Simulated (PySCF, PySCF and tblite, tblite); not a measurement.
# C6H9F3O: conformers and averaged spectra

Aim: find the conformers of C6H9F3O (`FC(F)(F)[C@@H]1CCCOC1`), weigh them, and average their properties.

Programs: PySCF 2.14.0 with density-fitted response routines of our own, and tblite 0.8.0. All values are computed, except where a source is named. Atoms count from 0 throughout.

## Step 1: The starting structure

19 atoms, charge 0, multiplicity 1; geometry from: MMFF94s geometry.

Bonds of the start (Å): C1–C4 1.52, C1–F2 1.34, C1–F3 1.36, C4–C5 1.54, C4–C9 1.52, C4–H10 1.09, C5–C6 1.52, C5–H11 1.09, C5–H12 1.09, C6–C7 1.53, C6–H13 1.09, C6–H14 1.10, C7–H15 1.09, C7–H16 1.10, C7–O8 1.42, C9–H17 1.10, C9–H18 1.10, F0–C1 1.36, O8–C9 1.42.

## Step 2: GFN2-xTB relaxation, conformer 1

Job settings and geometry (Å):

```
{"job": {"xc": "GFN2-xTB", "basis": "xTB", "kind": "relax"}, "charge": 0, "multiplicity": 1}
F      2.629000    -1.497100    -0.568800
C      2.205000    -0.244300    -0.251900
F      2.300000     0.510100    -1.350600
F      3.086700     0.251900     0.649800
C      0.804000    -0.270500     0.325000
C     -0.200500    -0.866100    -0.682000
C     -1.620900    -0.734700    -0.155200
C     -1.906600     0.699500     0.278700
O     -0.945500     1.133700     1.232900
C      0.374400     1.141600     0.708000
H      0.787900    -0.896400     1.217800
H     -0.125700    -0.348200    -1.641100
H      0.031600    -1.918700    -0.857200
H     -2.335400    -1.064100    -0.914100
H     -1.736600    -1.391500     0.717900
H     -1.914500     1.376400    -0.572800
H     -2.899700     0.755400     0.745300
H      0.422500     1.828900    -0.146600
H      1.034600     1.543500     1.490700
```

Run with:

```bash
$ OMP_NUM_THREADS=1 python ens_run.py task.json out
```

The driver reads the study from task.json and runs its stages one after another.

The log of the run:

```text
step      E/eV     max force
  0    -972.20812    0.754
  1    -972.23808    0.307
  2    -972.25119    0.254
  3    -972.25950    0.196
  4    -972.26405    0.131
  5    -972.26674    0.109
  6    -972.26902    0.107
  7    -972.27034    0.070
  8    -972.27094    0.048
  9    -972.27132    0.043
 10    -972.27174    0.053
 11    -972.27218    0.058
 12    -972.27258    0.054
 13    -972.27293    0.047
 14    -972.27326    0.044
 15    -972.27356    0.038
 16    -972.27356    0.038
 17    -972.27370    0.031
 18    -972.27386    0.026
 19    -972.27396    0.026
 20    -972.27407    0.023
 21    -972.27415    0.021
 22    -972.27423    0.018
 23    -972.27430    0.019
 24    -972.27437    0.019
 25    -972.27445    0.022
 26    -972.27454    0.021
 27    -972.27463    0.021
 28    -972.27472    0.020
 29    -972.27480    0.023
 30    -972.27488    0.027
 31    -972.27497    0.022
 32    -972.27504    0.020
 33    -972.27510    0.016
 34    -972.27512    0.010
 35    -972.27514    0.007
 36    -972.27515    0.007
 37    -972.27515    0.006
 38    -972.27516    0.007
 39    -972.27517    0.006
 40    -972.27518    0.007
 41    -972.27519    0.008
 42    -972.27519    0.006
 43    -972.27520    0.007
 44    -972.27521    0.006
 45    -972.27521    0.005
 46    -972.27521    0.005
 47    -972.27522    0.004
 48    -972.27522    0.004
```

Relaxing gained 0.067 eV and moved the atoms by 0.04 Å on average (rms).

**GFN2-xTB relaxation, conformer 2**

Job settings and geometry (Å):

```
{"job": {"xc": "GFN2-xTB", "basis": "xTB", "kind": "relax"}, "charge": 0, "multiplicity": 1}
F      2.441600     1.568500     0.015600
C      1.853200     0.452300     0.500400
F      1.255200     0.779000     1.664400
F      2.863400    -0.399100     0.799500
C      0.922600    -0.162100    -0.516400
C     -0.195400     0.806400    -0.948100
C     -1.307500     0.907500     0.085400
C     -1.757300    -0.475100     0.532300
O     -0.651100    -1.248600     1.000800
C      0.323000    -1.466700    -0.003800
H      1.530700    -0.388100    -1.409300
H      0.211100     1.800300    -1.153900
H     -0.629700     0.445800    -1.876400
H     -0.938600     1.458500     0.957900
H     -2.156700     1.476500    -0.318400
H     -2.487400    -0.392400     1.359100
H     -2.254300    -1.013100    -0.288500
H      1.101900    -2.116700     0.416700
H     -0.134700    -2.023500    -0.824600
```

The log of the run:

```text
step      E/eV     max force
  0    -972.12200    0.900
  1    -972.15579    0.352
  2    -972.17040    0.287
  3    -972.18135    0.227
  4    -972.18521    0.161
  5    -972.18841    0.138
  6    -972.19044    0.116
  7    -972.19142    0.052
  8    -972.19176    0.042
  9    -972.19198    0.039
 10    -972.19198    0.039
 11    -972.19209    0.026
 12    -972.19228    0.029
 13    -972.19240    0.039
 14    -972.19255    0.033
 15    -972.19270    0.026
 16    -972.19287    0.032
 17    -972.19301    0.030
 18    -972.19315    0.029
 19    -972.19331    0.031
 20    -972.19349    0.033
 21    -972.19364    0.024
 22    -972.19371    0.020
 23    -972.19377    0.020
 24    -972.19385    0.026
 25    -972.19394    0.030
 26    -972.19401    0.021
 27    -972.19405    0.010
 28    -972.19407    0.009
 29    -972.19409    0.011
 30    -972.19411    0.013
 31    -972.19413    0.010
 32    -972.19415    0.010
 33    -972.19417    0.012
 34    -972.19419    0.011
 35    -972.19421    0.010
 36    -972.19423    0.010
 37    -972.19424    0.011
 38    -972.19426    0.010
 39    -972.19428    0.010
 40    -972.19429    0.009
 41    -972.19430    0.009
 42    -972.19431    0.008
 43    -972.19432    0.007
 44    -972.19433    0.007
 45    -972.19434    0.007
 46    -972.19435    0.007
 47    -972.19436    0.007
 48    -972.19438    0.008
 49    -972.19439    0.009
 50    -972.19440    0.009
 51    -972.19442    0.009
 52    -972.19443    0.008
 53    -972.19444    0.008
 54    -972.19445    0.005
 55    -972.19445    0.005
 56    -972.19445    0.004
 57    -972.19446    0.005
 58    -972.19446    0.005
 59    -972.19447    0.004
```

The energy fell by 0.072 eV, and the atoms moved 0.04 Å (root mean square).

## Step 3: DFT optimisation, start 1: PBE0-D3(BJ)/def2-SVP

Job settings and geometry (Å):

```
{"job": {"kind": "geom", "xc": "PBE0", "basis": "def2-SVP", "d3": "d3bj", "grid": 1, "maxiter": 40}, "charge": 0, "multiplicity": 1}
F      2.622626    -1.489666    -0.563773
C      2.193566    -0.261532    -0.232477
F      2.304313     0.488008    -1.340711
F      3.086129     0.226549     0.643546
C      0.783061    -0.277388     0.325398
C     -0.199754    -0.852082    -0.700318
C     -1.614299    -0.752792    -0.132678
C     -1.898579     0.692684     0.276562
O     -0.957761     1.159993     1.220103
C      0.347467     1.147976     0.711330
H      0.795498    -0.903974     1.223380
H     -0.132016    -0.273916    -1.625590
H      0.054157    -1.889222    -0.926028
H     -2.344109    -1.075310    -0.874618
H     -1.702618    -1.394699     0.745380
H     -1.884771     1.339900    -0.613813
H     -2.870854     0.778808     0.764112
H      0.420722     1.798276    -0.175027
H      0.987420     1.547640     1.501160
```

The log of the run:

```text
step      E/eV     max force
  0    -16537.71436   0.9167
  1    -16537.75141   0.2978
  2    -16537.75357   0.0491
  3    -16537.75370   0.0119
```

It took 74 s on 1 thread of Arm Neoverse V2, shared host; peak memory 0.79 GiB.

Gain 0.039 eV; displacement 0.02 Å root mean square.

## Step 4: DFT optimisation, start 2: PBE0-D3(BJ)/def2-SVP

Job settings and geometry (Å):

```
{"job": {"kind": "geom", "xc": "PBE0", "basis": "def2-SVP", "d3": "d3bj", "grid": 1, "maxiter": 40}, "charge": 0, "multiplicity": 1}
F      2.384191     1.601065     0.039940
C      1.839975     0.457491     0.500167
F      1.280454     0.758271     1.672265
F      2.874385    -0.359139     0.770792
C      0.906650    -0.165720    -0.530125
C     -0.202895     0.801306    -0.966151
C     -1.286725     0.920817     0.105870
C     -1.749545    -0.474840     0.522716
O     -0.673816    -1.257135     0.994293
C      0.293779    -1.472484     0.007325
H      1.550203    -0.401810    -1.384712
H      0.223036     1.780493    -1.191717
H     -0.646830     0.406853    -1.883375
H     -0.899250     1.441592     0.981182
H     -2.132531     1.486737    -0.284838
H     -2.458427    -0.421543     1.349949
H     -2.228736    -0.980641    -0.331018
H      1.063063    -2.098329     0.465749
H     -0.146784    -2.013733    -0.845773
```

The log of the run:

```text
step      E/eV     max force
  0    -16537.65945   0.7762
  1    -16537.69974   0.2986
  2    -16537.69578   0.2931
  3    -16537.70219   0.0294
  4    -16537.70263   0.0562
  5    -16537.70279   0.0263
  6    -16537.70279   0.0093
```

Run time: 2.2 min. Hardware: 1 thread of Arm Neoverse V2, shared host; peak memory 0.81 GiB.

Relaxing gained 0.043 eV and moved the atoms by 0.05 Å on average (rms).

## Step 5: Shieldings, conformer 1: PBE0/pcSseg-1

Job settings and geometry (Å):

```
{"job": {"xc": "PBE0", "basis": "pcSseg-1", "kind": "nmr", "pop": true}, "charge": 0, "multiplicity": 1}
F      2.605310    -1.492141    -0.562677
C      2.202750    -0.259228    -0.238511
F      2.314136     0.494827    -1.341158
F      3.073249     0.221923     0.656886
C      0.794778    -0.259025     0.305190
C     -0.198731    -0.860471    -0.687554
C     -1.616373    -0.742415    -0.141051
C     -1.899692     0.687764     0.288419
O     -0.951258     1.139640     1.221566
C      0.349820     1.148350     0.711644
H      0.823290    -0.880967     1.215794
H     -0.120707    -0.310345    -1.641466
H      0.061801    -1.908046    -0.900305
H     -2.351621    -1.063415    -0.895624
H     -1.736863    -1.404428     0.732932
H     -1.904379     1.353700    -0.600494
H     -2.882960     0.773260     0.773379
H      0.423151     1.820088    -0.168596
H      1.004498     1.550179     1.497564
```

The log of the run:

```text
coarse grid: 16440 points
cycle   1  E = -607.8660604864  dE =  1.588e+00  |g| = 9.941e-01  |ddm| = 3.815e+00
cycle   2  E = -607.6878740231  dE =  1.782e-01  |g| = 1.474e+00  |ddm| = 1.607e+00
cycle   3  E = -608.0355447575  dE = -3.477e-01  |g| = 8.570e-02  |ddm| = 1.071e+00
cycle   4  E = -608.0365186574  dE = -9.739e-04  |g| = 5.185e-02  |ddm| = 1.002e-01
cycle   5  E = -608.0370464521  dE = -5.278e-04  |g| = 1.062e-02  |ddm| = 4.759e-02
cycle   6  E = -608.0370639465  dE = -1.749e-05  |g| = 3.052e-03  |ddm| = 8.461e-03
cycle   7  E = -608.0370656388  dE = -1.692e-06  |g| = 4.758e-04  |ddm| = 2.391e-03
final grid: 161616 points
cycle   8  E = -608.1293548488  dE = -8.182e-05  |g| = 1.205e-02  |ddm| = 4.614e-02
cycle   9  E = -608.1293273805  dE =  2.747e-05  |g| = 1.744e-02  |ddm| = 2.029e-02
cycle  10  E = -608.1293836385  dE = -5.626e-05  |g| = 1.165e-03  |ddm| = 1.223e-02
cycle  11  E = -608.1293839002  dE = -2.617e-07  |g| = 4.144e-04  |ddm| = 1.500e-03
cycle  12  E = -608.1293839340  dE = -3.378e-08  |g| = 9.501e-05  |ddm| = 4.490e-04
cycle  13  E = -608.1293839354  dE = -1.477e-09  |g| = 2.709e-05  |ddm| = 9.131e-05
cycle  14  E = -608.1293839355  dE = -1.169e-10  |g| = 6.319e-06  |ddm| = 1.954e-05
converged SCF energy = -608.1293839355

GIAO shielding tensors (ppm)
atom      isotropic    diamagn.    paramagn.     s11        s22        s33       span
  0 F      263.323     472.904    -209.581    172.853    271.746    345.368    172.515
  1 C       52.702     245.764    -193.063     47.109     52.014     58.982     11.872
  2 F      274.260     475.197    -200.937    188.435    287.823    346.523    158.088
  3 F      264.015     472.164    -208.149    172.422    273.538    346.085    173.663
  4 C      142.891     252.989    -110.097    129.880    134.815    163.978     34.098
  5 C      160.257     247.746     -87.489    156.801    160.752    163.217      6.415
  6 C      157.836     247.751     -89.915    149.168    160.072    164.270     15.102
  7 C      115.915     244.422    -128.507     92.050    102.264    153.429     61.379
  8 O      296.048     394.820     -98.772    243.345    304.401    340.398     97.053
  9 C      117.362     244.264    -126.902     92.660    102.982    156.444     63.784
 10 H       29.413      32.202      -2.788     26.280     28.840     33.120      6.840
 11 H       29.995      31.434      -1.438     25.758     29.943     34.285      8.528
 12 H       29.394      30.721      -1.326     23.725     29.038     35.419     11.694
 13 H       29.991      29.229       0.762     25.558     27.394     37.023     11.465
 14 H       29.775      30.040      -0.265     25.776     27.674     35.876     10.100
 15 H       28.194      29.231      -1.037     23.663     27.269     33.649      9.986
 16 H       27.461      27.742      -0.281     22.913     26.230     33.240     10.327
 17 H       28.154      30.133      -1.980     22.984     29.506     31.972      8.988
 18 H       27.232      29.080      -1.848     21.860     28.369     31.466      9.606
```

It took 51 s on 1 thread of Arm Neoverse V2, shared host; peak memory 1.1 GiB.

This run: HOMO -7.65 eV, LUMO 1.36 eV; dipole 2.15 D.

Orbitals, density, ELF and potential are computed afterwards from the orbital file.

Frontier orbitals at PBE0/pcSseg-1, with the share of their density that lies nearest to each atom:

```tsv
orbital	energy (eV)	lies on
HOMO	-7.65	O8 56 %; C4, C6 about 7 % each
LUMO	1.36	H12, H13, H14 about 14 % each; H16 11 %; H10, H11 about 7 % each
```

ELF in a plane through or near 9 of the atoms.

Values, 10 rows by 14 columns:
```
0.00 0.00 0.00 0.00 0.00 0.00 0.00 0.00 0.00 0.00 0.00 0.00 0.00 0.00
0.00 0.00 0.00 0.00 0.00 0.01 0.02 0.00 0.00 0.00 0.00 0.00 0.00 0.00
0.00 0.00 0.00 0.00 0.01 0.96 0.95 0.05 0.64 0.45 0.00 0.00 0.00 0.00
0.00 0.00 0.14 0.60 0.19 0.65 0.78 0.60 0.69 0.54 0.46 0.89 0.04 0.00
0.00 0.03 0.59 0.75 0.47 0.29 0.92 0.47 0.65 0.28 0.99 1.00 0.38 0.00
0.00 0.00 0.06 0.21 0.17 0.90 0.41 0.47 0.54 0.91 0.23 0.15 0.01 0.00
0.00 0.00 0.36 0.85 0.77 0.04 0.54 0.32 0.71 0.54 0.79 0.05 0.00 0.00
0.00 0.00 0.06 0.47 0.59 0.02 0.99 0.98 0.05 0.52 0.83 0.04 0.00 0.00
0.00 0.00 0.00 0.00 0.00 0.01 0.51 0.45 0.00 0.00 0.00 0.00 0.00 0.00
0.00 0.00 0.00 0.00 0.00 0.00 0.00 0.00 0.00 0.00 0.00 0.00 0.00 0.00
```
The map spans 11.2 Å across and 9.5 Å up, centred on the molecule. Atoms in the plane (x, y in Å): F0 (-2.7, -1.4), C1 (-2.2, -0.2), F3 (-3.0, 0.7), C4 (-0.8, 0.0), C6 (1.6, -0.8), O8 (1.1, 1.5), C9 (-0.2, 1.4), H12 (-0.2, -2.1), H16 (3.0, 0.8).

log10 of the density (e/Å³) in the same plane.

Ten even steps from '0' (-4.0) to '9' (1.8):
```
0000000000000000000000000000
0000000000000000000000000000
0000000001222211110000000000
0000000012333333332100000000
0000011123455544554321100000
0001233334566656665433211000
0013455554567777876555432100
0024567764567977877666533100
0024578865667766777777543100
0024567777777665667766532100
0013456777778766677654422000
0013457776666777798654321000
0013468976556777777654311000
0013467876456776666654310000
0002345654446765445543210000
0000234443345554333332100000
0000001111223332222211000000
0000000000112221100000000000
0000000000000000000000000000
0000000000000000000000000000
```
The map spans 11.2 Å across and 9.5 Å up, centred on the molecule. Atoms in the plane (x, y in Å): F0 (-2.7, -1.4), C1 (-2.2, -0.2), F3 (-3.0, 0.7), C4 (-0.8, 0.0), C6 (1.6, -0.8), O8 (1.1, 1.5), C9 (-0.2, 1.4), H12 (-0.2, -2.1), H16 (3.0, 0.8).

On the surface of density 0.002 e/bohr³ the electrostatic potential runs from -1.28 V near O8 to 0.88 V near H10.

## Step 6: Single-point energy, conformer 1: PBE0/def2-SVPD

Changed since step 5:

```diff
@@ -1,2 +1,2 @@
-{"job": {"xc": "PBE0", "basis": "pcSseg-1", "kind": "nmr", "pop": true}, "charge": 0, "multiplicity": 1}
+{"job": {"xc": "PBE0", "basis": "def2-SVPD", "kind": "sp"}, "charge": 0, "multiplicity": 1}
 F      2.605310    -1.492141    -0.562677
```

The log of the run:

```text
coarse grid: 16440 points
cycle   1  E = -607.5203782225  dE =  1.507e+00  |g| = 9.381e-01  |ddm| = 6.494e+00
cycle   2  E = -607.3481646088  dE =  1.722e-01  |g| = 1.394e+00  |ddm| = 3.004e+00
cycle   3  E = -607.6799792584  dE = -3.318e-01  |g| = 9.434e-02  |ddm| = 2.011e+00
cycle   4  E = -607.6812622692  dE = -1.283e-03  |g| = 5.249e-02  |ddm| = 2.259e-01
cycle   5  E = -607.6817967383  dE = -5.345e-04  |g| = 1.120e-02  |ddm| = 8.693e-02
cycle   6  E = -607.6818174798  dE = -2.074e-05  |g| = 2.996e-03  |ddm| = 2.588e-02
cycle   7  E = -607.6818192566  dE = -1.777e-06  |g| = 4.849e-04  |ddm| = 5.029e-03
final grid: 161616 points
cycle   8  E = -607.7740957392  dE = -9.078e-05  |g| = 1.154e-02  |ddm| = 2.366e-01
cycle   9  E = -607.7740701355  dE =  2.560e-05  |g| = 1.659e-02  |ddm| = 4.282e-02
cycle  10  E = -607.7741230434  dE = -5.291e-05  |g| = 1.180e-03  |ddm| = 2.232e-02
cycle  11  E = -607.7741233220  dE = -2.786e-07  |g| = 4.411e-04  |ddm| = 2.735e-03
cycle  12  E = -607.7741233621  dE = -4.008e-08  |g| = 1.053e-04  |ddm| = 1.040e-03
cycle  13  E = -607.7741233641  dE = -2.030e-09  |g| = 2.972e-05  |ddm| = 3.124e-04
cycle  14  E = -607.7741233643  dE = -1.576e-10  |g| = 6.882e-06  |ddm| = 5.522e-05
converged SCF energy = -607.7741233643
```

Run time: 34 s. Hardware: 1 thread of Arm Neoverse V2, shared host; peak memory 1.1 GiB.

Key values: HOMO -7.73 eV, LUMO 0.60 eV; dipole 2.28 D.

## Step 7: Shieldings, conformer 2: PBE0/pcSseg-1

Job settings and geometry (Å):

```
{"job": {"xc": "PBE0", "basis": "pcSseg-1", "kind": "nmr", "pop": false}, "charge": 0, "multiplicity": 1}
F      2.473241     1.537054    -0.029693
C      1.872825     0.457968     0.492269
F      1.290578     0.844763     1.630363
F      2.839524    -0.409776     0.818617
C      0.909913    -0.153890    -0.504846
C     -0.197965     0.813839    -0.935027
C     -1.310990     0.904857     0.105859
C     -1.751197    -0.486166     0.532794
O     -0.668959    -1.256329     0.990903
C      0.299140    -1.460236     0.005980
H      1.544856    -0.391077    -1.374264
H      0.224800     1.804557    -1.160386
H     -0.617717     0.430914    -1.880866
H     -0.961715     1.456985     0.991067
H     -2.171082     1.457827    -0.304278
H     -2.475893    -0.439572     1.358465
H     -2.245934    -1.002552    -0.318451
H      1.074099    -2.107907     0.439707
H     -0.137327    -1.992009    -0.865674
```

The log of the run:

```text
coarse grid: 16440 points
cycle   1  E = -607.8674902838  dE =  1.582e+00  |g| = 9.896e-01  |ddm| = 3.785e+00
cycle   2  E = -607.7053982503  dE =  1.621e-01  |g| = 1.441e+00  |ddm| = 1.575e+00
cycle   3  E = -608.0358816085  dE = -3.305e-01  |g| = 8.731e-02  |ddm| = 1.024e+00
cycle   4  E = -608.0369233823  dE = -1.042e-03  |g| = 5.050e-02  |ddm| = 9.657e-02
cycle   5  E = -608.0374313834  dE = -5.080e-04  |g| = 1.022e-02  |ddm| = 4.513e-02
cycle   6  E = -608.0374470372  dE = -1.565e-05  |g| = 3.342e-03  |ddm| = 8.989e-03
cycle   7  E = -608.0374489730  dE = -1.936e-06  |g| = 5.052e-04  |ddm| = 2.711e-03
final grid: 161616 points
cycle   8  E = -608.1273315457  dE = -5.845e-05  |g| = 1.190e-02  |ddm| = 3.444e-02
cycle   9  E = -608.1273037871  dE =  2.776e-05  |g| = 1.728e-02  |ddm| = 1.968e-02
cycle  10  E = -608.1273597542  dE = -5.597e-05  |g| = 1.106e-03  |ddm| = 1.187e-02
cycle  11  E = -608.1273599931  dE = -2.389e-07  |g| = 3.396e-04  |ddm| = 1.347e-03
cycle  12  E = -608.1273600152  dE = -2.204e-08  |g| = 9.103e-05  |ddm| = 3.912e-04
cycle  13  E = -608.1273600164  dE = -1.246e-09  |g| = 3.015e-05  |ddm| = 8.281e-05
cycle  14  E = -608.1273600166  dE = -1.339e-10  |g| = 5.869e-06  |ddm| = 2.091e-05
converged SCF energy = -608.1273600166

GIAO shielding tensors (ppm)
atom      isotropic    diamagn.    paramagn.     s11        s22        s33       span
  0 F      260.472     473.118    -212.646    169.064    263.595    348.755    179.691
  1 C       51.310     244.197    -192.887     46.509     49.409     58.012     11.503
  2 F      256.851     476.530    -219.679    181.546    267.509    321.499    139.953
  3 F      260.540     472.524    -211.984    170.953    264.362    346.305    175.352
  4 C      145.307     252.941    -107.634    134.239    139.033    162.649     28.410
  5 C      160.862     246.415     -85.553    154.349    162.768    165.468     11.119
  6 C      160.919     247.765     -86.846    150.064    163.820    168.872     18.809
  7 C      115.378     243.705    -128.327     90.539    101.733    153.863     63.324
  8 O      298.526     395.110     -96.585    245.541    309.780    340.258     94.717
  9 C      117.682     243.318    -125.636     92.013    105.557    155.477     63.464
 10 H       29.895      31.673      -1.778     25.962     28.708     35.015      9.054
 11 H       29.234      30.251      -1.017     24.558     28.178     34.966     10.408
 12 H       29.798      30.865      -1.068     25.640     27.732     36.021     10.381
 13 H       29.203      30.274      -1.072     25.146     28.775     33.688      8.541
 14 H       30.335      29.323       1.012     26.012     27.400     37.591     11.579
 15 H       27.338      27.915      -0.577     22.900     26.006     33.108     10.208
 16 H       28.121      29.054      -0.933     23.044     27.546     33.772     10.727
 17 H       27.030      28.914      -1.884     22.881     26.793     31.417      8.536
 18 H       28.032      29.687      -1.655     23.146     27.393     33.556     10.410
```

Wall time 40 s (1 thread of Arm Neoverse V2, shared host); peak memory 1.1 GiB.

This run: HOMO -7.56 eV, LUMO 1.08 eV; dipole 2.99 D.

## Step 8: Single-point energy, conformer 2: PBE0/def2-SVPD

Changed since step 7:

```diff
@@ -1,2 +1,2 @@
-{"job": {"xc": "PBE0", "basis": "pcSseg-1", "kind": "nmr", "pop": false}, "charge": 0, "multiplicity": 1}
+{"job": {"xc": "PBE0", "basis": "def2-SVPD", "kind": "sp"}, "charge": 0, "multiplicity": 1}
 F      2.473241     1.537054    -0.029693
```

The log of the run:

```text
coarse grid: 16440 points
cycle   1  E = -607.5206728580  dE =  1.501e+00  |g| = 9.346e-01  |ddm| = 6.360e+00
cycle   2  E = -607.3647429551  dE =  1.559e-01  |g| = 1.362e+00  |ddm| = 2.885e+00
cycle   3  E = -607.6796390553  dE = -3.149e-01  |g| = 9.438e-02  |ddm| = 1.751e+00
cycle   4  E = -607.6809462825  dE = -1.307e-03  |g| = 5.018e-02  |ddm| = 1.943e-01
cycle   5  E = -607.6814424535  dE = -4.962e-04  |g| = 1.117e-02  |ddm| = 8.494e-02
cycle   6  E = -607.6814629040  dE = -2.045e-05  |g| = 3.214e-03  |ddm| = 2.399e-02
cycle   7  E = -607.6814648617  dE = -1.958e-06  |g| = 5.371e-04  |ddm| = 4.986e-03
final grid: 161616 points
cycle   8  E = -607.7710918780  dE = -6.055e-05  |g| = 1.127e-02  |ddm| = 1.835e-01
cycle   9  E = -607.7710657133  dE =  2.616e-05  |g| = 1.637e-02  |ddm| = 4.012e-02
cycle  10  E = -607.7711182367  dE = -5.252e-05  |g| = 1.060e-03  |ddm| = 2.281e-02
cycle  11  E = -607.7711184681  dE = -2.314e-07  |g| = 3.533e-04  |ddm| = 2.041e-03
cycle  12  E = -607.7711184934  dE = -2.529e-08  |g| = 8.680e-05  |ddm| = 7.459e-04
cycle  13  E = -607.7711184946  dE = -1.228e-09  |g| = 3.234e-05  |ddm| = 1.942e-04
cycle  14  E = -607.7711184948  dE = -1.737e-10  |g| = 5.631e-06  |ddm| = 5.057e-05
converged SCF energy = -607.7711184948
```

Wall time 34 s (1 thread of Arm Neoverse V2, shared host); peak memory 1.1 GiB.

This run: HOMO -7.64 eV, LUMO 0.46 eV; dipole 3.11 D.

[end of part 1 of 2]
